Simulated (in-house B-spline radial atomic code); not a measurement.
# Es³⁺ in a hard spherical wall

What does confinement do to Es³⁺? The free system is solved first, then the same system inside hard walls. More than one configuration is followed.

Program: in-house B-spline radial atomic code version 1. Level of theory: non-relativistic PBE, spin-polarised, spherical fractional occupations, point nucleus, basis-set limit. These are calculated values, not measurements, unless marked.

## 1. Starting point

```
element       : einsteinium (Z = 99)
charge        : +3
electrons     : 96
configuration : [Rn] 5f10
Hamiltonian   : non-relativistic
nucleus       : point
```

Outer shells as boxes (Hund's rule):

[Rn] 5f10
```
[Rn] core
5f [↑↓][↑↓][↑↓][↑ ][↑ ][↑ ][↑ ]
```

Where spins are not typed, each open shell is filled with up spins first.

## 2. The free system

The run's settings:

```ini
Z = 99
electrons = 96.0
configuration = [Rn] 5f10
hamiltonian = nr
method = pbe,pbe
spin_polarised = True
```

Main fields of the result record, rounded:

```text
{
  "status": "converged",
  "scf [iteration, energy, orbital gradient]": [
    [1, -30503.5696921, 1.33],
    [2, -30517.5767809, 1.11],
    [3, -30546.9270115, 0.245],
    [4, -30547.8762314, 0.0715],
    [5, -30547.9822027, 0.03],
    [6, -30547.9986785, 0.00388],
    [7, -30547.9987957, 0.00113],
    [8, -30547.9988438, 0.000246],
    [9, -30547.9988455, 7.03e-06],
    [10, -30547.9988455, 4.43e-07]
  ],
  "energy [hartree]": {"total": -30547.9988455, "kinetic": 30542.3341335, "nuclear": -72391.174522, "coulomb": 11791.462768, "xc": -490.621224925},
  "orbitals [hartree, bohr; first row names the columns]": [
    ["name", "occ", "eps", "<r>", "<r^2>", "<1/r>", "r_max", "density_at_nucleus", "spin_orbit_zeta"],
    ["1s up", 1.0, -4300.2144, 0.015266, 0.00031129, 98.438, 0.01014, 305470.0, "-"],
    ["1s down", 1.0, -4300.2144, 0.015266, 0.00031129, 98.438, 0.01014, 305470.0, "-"],
    ["2s up", 1.0, -757.78579, 0.063716, 0.0047532, 23.417, 0.054748, 34527.0, "-"],
    ["2s down", 1.0, -757.78345, 0.063716, 0.0047531, 23.417, 0.054747, 34527.0, "-"],
    ["2p up", 3.0, -735.04821, 0.053681, 0.0034828, 23.467, 0.042329, "-", 91.232],
    ["2p down", 3.0, -735.04689, 0.05368, 0.0034828, 23.467, 0.042329, "-", 91.232],
    ["3s up", 1.0, -196.25439, 0.15773, 0.028317, 9.2824, 0.14728, 8100.1, "-"],
    ["3s down", 1.0, -196.22471, 0.15773, 0.028316, 9.2828, 0.14728, 8100.8, "-"],
    ["3p up", 3.0, -184.9472, 0.1493, 0.025735, 9.252, 0.13776, "-", 20.927],
    ["3p down", 3.0, -184.91989, 0.14929, 0.025733, 9.2524, 0.13776, "-", 20.93],
    ["3d up", 5.0, -163.81811, 0.12895, 0.01933, 9.2123, 0.10703, "-", 3.5402],
    ["3d down", 5.0, -163.79796, 0.12895, 0.019328, 9.2128, 0.10703, "-", 3.5408],
    ["4s up", 1.0, -52.049159, 0.33215, 0.12396, 4.2674, 0.31813, 2240.8, "-"],
    ["4s down", 1.0, -52.038211, 0.33211, 0.12392, 4.2675, 0.31814, 2240.9, "-"],
    ["4p up", 3.0, -46.690277, 0.33031, 0.12344, 4.1956, 0.31413, "-", 5.5961],
    ["4p down", 3.0, -46.678542, 0.33027, 0.1234, 4.1958, 0.31414, "-", 5.5961],
    ["4d up", 5.0, -36.661147, 0.32383, 0.12022, 4.0564, 0.30058, "-", 0.87216],
    ["4d down", 5.0, -36.646981, 0.32378, 0.12017, 4.0566, 0.3006, "-", 0.87207],
    ["5s up", 1.0, -12.169266, 0.67206, 0.50399, 2.0266, 0.64154, 602.58, "-"],
    ["5s down", 1.0, -12.077286, 0.67126, 0.50287, 2.0299, 0.64089, 605.01, "-"],
    ["5p up", 3.0, -9.9945964, 0.69591, 0.54274, 1.9387, 0.65719, "-", 1.4172],
    ["5p down", 3.0, -9.8997633, 0.69507, 0.54155, 1.942, 0.65644, "-", 1.4232],
    ["4f up", 7.0, -22.655005, 0.30557, 0.10816, 3.8466, 0.25124, "-", 0.19137],
    ["4f down", 7.0, -22.632399, 0.30552, 0.1081, 3.8467, 0.25132, "-", 0.19134],
    ["5d up", 5.0, -6.1358771, 0.75921, 0.65325, 1.743, 0.69471, "-", 0.18745],
    ["5d down", 5.0, -6.0363062, 0.75857, 0.6525, 1.7457, 0.69368, "-", 0.18826],
    ["6s up", 1.0, -2.4240941, 1.496, 2.4937, 0.86129, 1.3662, 112.65, "-"],
    ["6s down", 1.0, -2.3688799, 1.5101, 2.541, 0.85128, 1.3749, 109.12, "-"],
    ["6p up", 3.0, -1.8054779, 1.6626, 3.0955, 0.7687, 1.4869, "-", 0.22342],
    ["6p down", 3.0, -1.7622055, 1.6821, 3.1687, 0.75769, 1.4999, "-", 0.2145],
    ["5f up", 7.0, -1.584928, 1.0096, 1.2134, 1.2972, 0.80721, "-", 0.023411],
    ["5f down", 3.0, -1.4903952, 1.021, 1.2477, 1.288, 0.80651, "-", 0.023147]
  ],
  "sum_r [bohr^k]": {"-1": 731.224, "1": 49.41842, "2": 50.9923},
  "density_at_nucleus [bohr^-3]": 702111.3,
  "spin_density_at_nucleus [bohr^-3]": -0.01174,
  "mass_velocity [hartree]": -8316.793,
  "darwin [hartree]": 5814.223
}
```

Wall time 0.14 s (1 thread, shared host).

## 3. Wall at 6.13 bohr, configuration [Rn] 5f10

The settings differ from step 2 so:

```diff
@@ -6 +6,2 @@
 spin_polarised = True
+wall_radius = 6.13
```

Result record:

```text
{
  "status": "converged",
  "scf [iteration, energy, orbital gradient]": [
    [1, -30510.9358726, 1.33],
    [2, -30520.0221984, 1.02],
    [3, -30547.1816321, 0.2],
    [4, -30547.9087159, 0.0573],
    [5, -30547.9866674, 0.0275],
    [6, -30547.9986696, 0.00223],
    [7, -30547.9987834, 0.000616],
    [8, -30547.9987934, 0.00016],
    [9, -30547.9987945, 5.38e-06],
    [10, -30547.9987945, 3.58e-07]
  ],
  "energy [hartree]": {"total": -30547.9987945, "kinetic": 30542.3351181, "nuclear": -72391.1831468, "coulomb": 11791.4705951, "xc": -490.62136092},
  "orbitals [hartree, bohr; first row names the columns]": [
    ["name", "occ", "eps", "<r>"],
    ["1s up", 1.0, -4300.2143, 0.015266],
    ["1s down", 1.0, -4300.2143, 0.015266],
    ["2s up", 1.0, -757.78571, 0.063716],
    ["2s down", 1.0, -757.78336, 0.063716],
    ["2p up", 3.0, -735.04813, 0.053681],
    ["2p down", 3.0, -735.04681, 0.05368],
    ["3s up", 1.0, -196.25431, 0.15773],
    ["3s down", 1.0, -196.22462, 0.15773],
    ["3p up", 3.0, -184.94711, 0.1493],
    ["3p down", 3.0, -184.9198, 0.14929],
    ["3d up", 5.0, -163.81802, 0.12895],
    ["3d down", 5.0, -163.79787, 0.12895],
    ["4s up", 1.0, -52.049076, 0.33215],
    ["4s down", 1.0, -52.038127, 0.33211],
    ["4p up", 3.0, -46.690193, 0.33031],
    ["4p down", 3.0, -46.678458, 0.33027],
    ["4d up", 5.0, -36.661064, 0.32383],
    ["4d down", 5.0, -36.646898, 0.32378],
    ["5s up", 1.0, -12.169184, 0.67206],
    ["5s down", 1.0, -12.077204, 0.67126],
    ["5p up", 3.0, -9.9945147, 0.69591],
    ["5p down", 3.0, -9.899682, 0.69507],
    ["4f up", 7.0, -22.654921, 0.30557],
    ["4f down", 7.0, -22.632316, 0.30552],
    ["5d up", 5.0, -6.1357959, 0.75921],
    ["5d down", 5.0, -6.0362254, 0.75857],
    ["6s up", 1.0, -2.4240277, 1.496],
    ["6s down", 1.0, -2.3688148, 1.5101],
    ["6p up", 3.0, -1.8054102, 1.6626],
    ["6p down", 3.0, -1.7621374, 1.682],
    ["5f up", 7.0, -1.5848504, 1.0096],
    ["5f down", 3.0, -1.4903181, 1.021]
  ],
  "sum_r [bohr^k]": {"-1": 731.2241, "1": 49.41782, "2": 50.98837},
  "pressure [GPa]": 0.01030722,
  "energy_minus_base [hartree]": 5.10140744e-05
}
```

It took 0.1 s on 1 thread, shared host.

energy_minus_base is the energy less that of the reference run. pressure is −dE/dV on the wall, from the slope of the orbitals there.

## 4. Wall at 3.14 bohr, configuration [Rn] 5f10

The settings differ from step 3 so:

```diff
@@ -6,2 +6,2 @@
 spin_polarised = True
-wall_radius = 6.13
+wall_radius = 3.14
```

Result record:

```text
{
  "status": "converged",
  "scf [iteration, energy, orbital gradient]": [
    [1, -30538.4782988, 1.33],
    [2, -30537.2404129, 0.578],
    [3, -30547.5214526, 0.0478],
    [4, -30547.5484148, 0.0111],
    [5, -30547.5506324, 0.00344],
    [6, -30547.5508361, 0.00322],
    [7, -30547.5511871, 0.000403],
    [8, -30547.5511933, 8.57e-06],
    [9, -30547.5511933, 7.28e-07]
  ],
  "energy [hartree]": {"total": -30547.5511933, "kinetic": 30545.8336269, "nuclear": -72410.1232977, "coulomb": 11807.6797132, "xc": -490.941235698},
  "orbitals [hartree, bohr; first row names the columns]": [
    ["name", "occ", "eps", "<r>"],
    ["1s up", 1.0, -4300.0244, 0.015266],
    ["1s down", 1.0, -4300.0244, 0.015266],
    ["2s up", 1.0, -757.60159, 0.063716],
    ["2s down", 1.0, -757.59928, 0.063716],
    ["2p up", 3.0, -734.86314, 0.053681],
    ["2p down", 3.0, -734.86187, 0.05368],
    ["3s up", 1.0, -196.07383, 0.15773],
    ["3s down", 1.0, -196.04435, 0.15773],
    ["3p up", 3.0, -184.76639, 0.1493],
    ["3p down", 3.0, -184.73928, 0.14929],
    ["3d up", 5.0, -163.63694, 0.12896],
    ["3d down", 5.0, -163.61694, 0.12895],
    ["4s up", 1.0, -51.871856, 0.33216],
    ["4s down", 1.0, -51.861027, 0.33212],
    ["4p up", 3.0, -46.512928, 0.33032],
    ["4p down", 3.0, -46.50132, 0.33028],
    ["4d up", 5.0, -36.483712, 0.32385],
    ["4d down", 5.0, -36.469687, 0.3238],
    ["5s up", 1.0, -12.000702, 0.67229],
    ["5s down", 1.0, -11.909237, 0.67149],
    ["5p up", 3.0, -9.8268655, 0.69625],
    ["5p down", 3.0, -9.7325509, 0.69542],
    ["4f up", 7.0, -22.477388, 0.30559],
    ["4f down", 7.0, -22.454969, 0.30554],
    ["5d up", 5.0, -5.9708323, 0.76011],
    ["5d down", 5.0, -5.8718375, 0.7595],
    ["6s up", 1.0, -2.2880587, 1.4676],
    ["6s down", 1.0, -2.232671, 1.4777],
    ["6p up", 3.0, -1.647691, 1.5759],
    ["6p down", 3.0, -1.6017653, 1.5867],
    ["5f up", 7.0, -1.4300639, 1.0045],
    ["5f down", 3.0, -1.3360154, 1.0132]
  ],
  "sum_r [bohr^k]": {"-1": 731.4154, "1": 48.76422, "2": 48.1233},
  "pressure [GPa]": 299.8926,
  "energy_minus_base [hartree]": 0.447652178
}
```

Run time: 0.09 s. Hardware: 1 thread, shared host.

## 5. Wall at 1.36 bohr, configuration [Rn] 5f10

The settings differ from step 4 so:

```diff
@@ -6,2 +6,2 @@
 spin_polarised = True
-wall_radius = 3.14
+wall_radius = 1.36
```

Result record:

```text
{
  "status": "converged",
  "scf [iteration, energy, orbital gradient]": [
    [1, -30454.1241668, 1.31],
    [2, -30455.9983341, 0.0965],
    [3, -30456.1674503, 0.0319],
    [4, -30456.181496, 0.0145],
    [5, -30456.1833622, 0.00282],
    [6, -30456.1835002, 0.000638],
    [7, -30456.1835061, 3.82e-05],
    [8, -30456.1835061, 5.94e-07]
  ],
  "energy [hartree]": {"total": -30456.1835061, "kinetic": 30902.8318045, "nuclear": -73262.8207141, "coulomb": 12409.3370306, "xc": -505.531627093},
  "orbitals [hartree, bohr; first row names the columns]": [
    ["name", "occ", "eps", "<r>"],
    ["1s up", 1.0, -4291.5366, 0.015267],
    ["1s down", 1.0, -4291.5368, 0.015267],
    ["2s up", 1.0, -749.48736, 0.063726],
    ["2s down", 1.0, -749.48372, 0.063725],
    ["2p up", 3.0, -726.6899, 0.053691],
    ["2p down", 3.0, -726.6879, 0.05369],
    ["3s up", 1.0, -188.37925, 0.15787],
    ["3s down", 1.0, -188.33416, 0.15787],
    ["3p up", 3.0, -177.03444, 0.14945],
    ["3p down", 3.0, -176.99303, 0.14944],
    ["3d up", 5.0, -155.82559, 0.1291],
    ["3d down", 5.0, -155.79508, 0.12909],
    ["4s up", 1.0, -44.917223, 0.33421],
    ["4s down", 1.0, -44.901451, 0.33417],
    ["4p up", 3.0, -39.552282, 0.3327],
    ["4p down", 3.0, -39.535339, 0.33265],
    ["4d up", 5.0, -29.501712, 0.32705],
    ["4d down", 5.0, -29.481009, 0.32699],
    ["5s up", 1.0, -6.66362, 0.68231],
    ["5s down", 1.0, -6.545298, 0.68183],
    ["5p up", 3.0, -4.5229688, 0.69996],
    ["5p down", 3.0, -4.4030247, 0.69956],
    ["4f up", 7.0, -15.427108, 0.31083],
    ["4f down", 7.0, -15.393486, 0.31076],
    ["5d up", 5.0, -0.64221946, 0.73352],
    ["5d down", 5.0, -0.52050951, 0.7333],
    ["6s up", 1.0, 7.8834509, 0.85322],
    ["6s down", 1.0, 7.9645475, 0.85369],
    ["6p up", 3.0, 9.4700198, 0.84436],
    ["6p down", 3.0, 9.5495519, 0.84473],
    ["5f up", 7.0, 4.4065645, 0.77696],
    ["5f down", 3.0, 4.5283422, 0.77705]
  ],
  "sum_r [bohr^k]": {"-1": 740.0285, "1": 40.71017, "2": 27.56683},
  "pressure [GPa]": 421622.7,
  "energy_minus_base [hartree]": 91.8153394
}
```

Wall time 0.08 s (1 thread, shared host).

## 6. Wall at 6.13 bohr, configuration [Xe] 4f14 5d9 5f11 6s2 6p6

The run's settings:

```ini
Z = 99
electrons = 96.0
configuration = [Xe] 4f14 5d9 5f11 6s2 6p6
hamiltonian = nr
method = pbe,pbe
spin_polarised = True
wall_radius = 6.13
```

Result record:

```text
{
  "status": "converged",
  "scf [iteration, energy, orbital gradient]": [
    [1, -30500.4383911, 1.33],
    [2, -30511.5261906, 1.11],
    [3, -30542.4349416, 0.22],
    [4, -30543.3333305, 0.0619],
    [5, -30543.4289192, 0.0322],
    [6, -30543.443819, 0.00261],
    [7, -30543.4439659, 0.000884],
    [8, -30543.443989, 0.00011],
    [9, -30543.4439896, 4.99e-06],
    [10, -30543.4439896, 3.41e-07]
  ],
  "energy [hartree]": {"total": -30543.4439896, "kinetic": 30537.7812061, "nuclear": -72372.7493756, "coulomb": 11781.9114364, "xc": -490.387256495},
  "orbitals [hartree, bohr; first row names the columns]": [
    ["name", "occ", "eps", "<r>"],
    ["1s up", 1.0, -4300.4026, 0.015266],
    ["1s down", 1.0, -4300.4023, 0.015266],
    ["2s up", 1.0, -757.95878, 0.063715],
    ["2s down", 1.0, -757.94597, 0.063715],
    ["2p up", 3.0, -735.22747, 0.053679],
    ["2p down", 3.0, -735.21785, 0.053679],
    ["3s up", 1.0, -196.37735, 0.15773],
    ["3s down", 1.0, -196.34923, 0.15772],
    ["3p up", 3.0, -185.07205, 0.14929],
    ["3p down", 3.0, -185.04598, 0.14928],
    ["3d up", 5.0, -163.95099, 0.12894],
    ["3d down", 5.0, -163.92792, 0.12894],
    ["4s up", 1.0, -52.167936, 0.33212],
    ["4s down", 1.0, -52.152611, 0.33208],
    ["4p up", 3.0, -46.809554, 0.33028],
    ["4p down", 3.0, -46.792919, 0.33023],
    ["4d up", 5.0, -36.781642, 0.32378],
    ["4d down", 5.0, -36.761319, 0.32372],
    ["5s up", 1.0, -12.251927, 0.67102],
    ["5s down", 1.0, -12.143597, 0.67052],
    ["5p up", 3.0, -10.073481, 0.69456],
    ["5p down", 3.0, -9.9635214, 0.69416],
    ["4f up", 7.0, -22.77153, 0.30552],
    ["4f down", 7.0, -22.744444, 0.30544],
    ["5d up", 5.0, -6.2053113, 0.75674],
    ["5d down", 4.0, -6.0940322, 0.75697],
    ["5f up", 7.0, -1.6272426, 0.99812],
    ["5f down", 4.0, -1.5304597, 1.0119],
    ["6s up", 1.0, -2.4313383, 1.4915],
    ["6s down", 1.0, -2.3852597, 1.5044],
    ["6p up", 3.0, -1.8097327, 1.6575],
    ["6p down", 3.0, -1.7744156, 1.6747]
  ],
  "sum_r [bohr^k]": {"-1": 731.0379, "1": 49.48669, "2": 51.0606},
  "pressure [GPa]": 0.0096683,
  "energy_minus_base [hartree]": 4.55485591
}
```

Wall time 0.1 s (1 thread, shared host).

## 7. Wall at 3.14 bohr, configuration [Xe] 4f14 5d9 5f11 6s2 6p6

The settings differ from step 6 so:

```diff
@@ -6,2 +6,2 @@
 spin_polarised = True
-wall_radius = 6.13
+wall_radius = 3.14
```

Result record:

```text
{
  "status": "converged",
  "scf [iteration, energy, orbital gradient]": [
    [1, -30532.691517, 1.33],
    [2, -30531.01826, 0.62],
    [3, -30542.9681153, 0.0529],
    [4, -30543.002712, 0.0123],
    [5, -30543.0053954, 0.00437],
    [6, -30543.0057038, 0.004],
    [7, -30543.0062532, 0.000546],
    [8, -30543.0062646, 1e-05],
    [9, -30543.0062646, 6.57e-07]
  ],
  "energy [hartree]": {"total": -30543.0062646, "kinetic": 30541.2239468, "nuclear": -72391.2522535, "coulomb": 11797.723467, "xc": -490.701424924},
  "orbitals [hartree, bohr; first row names the columns]": [
    ["name", "occ", "eps", "<r>"],
    ["1s up", 1.0, -4300.2171, 0.015266],
    ["1s down", 1.0, -4300.2168, 0.015266],
    ["2s up", 1.0, -757.7791, 0.063715],
    ["2s down", 1.0, -757.76634, 0.063715],
    ["2p up", 3.0, -735.0469, 0.05368],
    ["2p down", 3.0, -735.03733, 0.053679],
    ["3s up", 1.0, -196.20141, 0.15773],
    ["3s down", 1.0, -196.17347, 0.15772],
    ["3p up", 3.0, -184.89587, 0.14929],
    ["3p down", 3.0, -184.86997, 0.14929],
    ["3d up", 5.0, -163.77444, 0.12895],
    ["3d down", 5.0, -163.75152, 0.12894],
    ["4s up", 1.0, -51.995101, 0.33213],
    ["4s down", 1.0, -51.979898, 0.33209],
    ["4p up", 3.0, -46.636674, 0.33029],
    ["4p down", 3.0, -46.620168, 0.33024],
    ["4d up", 5.0, -36.608676, 0.3238],
    ["4d down", 5.0, -36.5885, 0.32374],
    ["5s up", 1.0, -12.087471, 0.67123],
    ["5s down", 1.0, -11.979662, 0.67074],
    ["5p up", 3.0, -9.9098094, 0.69488],
    ["5p down", 3.0, -9.8003753, 0.69448],
    ["4f up", 7.0, -22.598417, 0.30554],
    ["4f down", 7.0, -22.571517, 0.30546],
    ["5d up", 5.0, -6.044166, 0.75758],
    ["5d down", 4.0, -5.9334768, 0.75785],
    ["5f up", 7.0, -1.4757991, 0.99407],
    ["5f down", 4.0, -1.3795729, 1.0052],
    ["6s up", 1.0, -2.2981204, 1.4636],
    ["6s down", 1.0, -2.2519287, 1.4731],
    ["6p up", 3.0, -1.6550219, 1.5721],
    ["6p down", 3.0, -1.6174843, 1.5819]
  ],
  "sum_r [bohr^k]": {"-1": 731.2248, "1": 48.84886, "2": 48.26661},
  "pressure [GPa]": 294.9022,
  "energy_minus_base [hartree]": 4.9925809
}
```

It took 0.11 s on 1 thread, shared host.

## 8. Wall at 1.36 bohr, configuration [Xe] 4f14 5d9 5f11 6s2 6p6

The settings differ from step 7 so:

```diff
@@ -6,2 +6,2 @@
 spin_polarised = True
-wall_radius = 3.14
+wall_radius = 1.36
```

Result record:

```text
{
  "status": "converged",
  "scf [iteration, energy, orbital gradient]": [
    [1, -30449.1043644, 1.31],
    [2, -30450.9529406, 0.0914],
    [3, -30451.1175546, 0.0338],
    [4, -30451.1313972, 0.0152],
    [5, -30451.1332406, 0.0027],
    [6, -30451.1333769, 0.000637],
    [7, -30451.1333827, 3.74e-05],
    [8, -30451.1333828, 6.28e-07]
  ],
  "energy [hartree]": {"total": -30451.1333828, "kinetic": 30900.5907912, "nuclear": -73251.1842661, "coulomb": 12404.8729364, "xc": -505.412844207},
  "orbitals [hartree, bohr; first row names the columns]": [
    ["name", "occ", "eps", "<r>"],
    ["1s up", 1.0, -4291.6551, 0.015267],
    ["1s down", 1.0, -4291.655, 0.015267],
    ["2s up", 1.0, -749.58553, 0.063724],
    ["2s down", 1.0, -749.57203, 0.063724],
    ["2p up", 3.0, -726.79544, 0.053689],
    ["2p down", 3.0, -726.78554, 0.053689],
    ["3s up", 1.0, -188.42314, 0.15787],
    ["3s down", 1.0, -188.38448, 0.15786],
    ["3p up", 3.0, -177.08024, 0.14944],
    ["3p down", 3.0, -177.04453, 0.14944],
    ["3d up", 5.0, -155.87956, 0.12909],
    ["3d down", 5.0, -155.84947, 0.12909],
    ["4s up", 1.0, -44.969814, 0.3342],
    ["4s down", 1.0, -44.951633, 0.33416],
    ["4p up", 3.0, -39.605216, 0.33269],
    ["4p down", 3.0, -39.585499, 0.33264],
    ["4d up", 5.0, -29.555208, 0.32703],
    ["4d down", 5.0, -29.53094, 0.32697],
    ["5s up", 1.0, -6.6958319, 0.68188],
    ["5s down", 1.0, -6.5730319, 0.68156],
    ["5p up", 3.0, -4.5536054, 0.69948],
    ["5p down", 3.0, -4.4298379, 0.69927],
    ["4f up", 7.0, -15.474096, 0.31084],
    ["4f down", 7.0, -15.439855, 0.31075],
    ["5d up", 5.0, -0.66983551, 0.73297],
    ["5d down", 4.0, -0.54563814, 0.73298],
    ["5f up", 7.0, 4.3839701, 0.77637],
    ["5f down", 4.0, 4.5057565, 0.77671],
    ["6s up", 1.0, 7.8652044, 0.85334],
    ["6s down", 1.0, 7.943095, 0.8537],
    ["6p up", 3.0, 9.4508227, 0.84452],
    ["6p down", 3.0, 9.527646, 0.84476]
  ],
  "sum_r [bohr^k]": {"-1": 739.911, "1": 40.7417, "2": 27.61917},
  "pressure [GPa]": 424237.3,
  "energy_minus_base [hartree]": 96.8654627
}
```

It took 0.08 s on 1 thread, shared host.

[end of part 1 of 2]
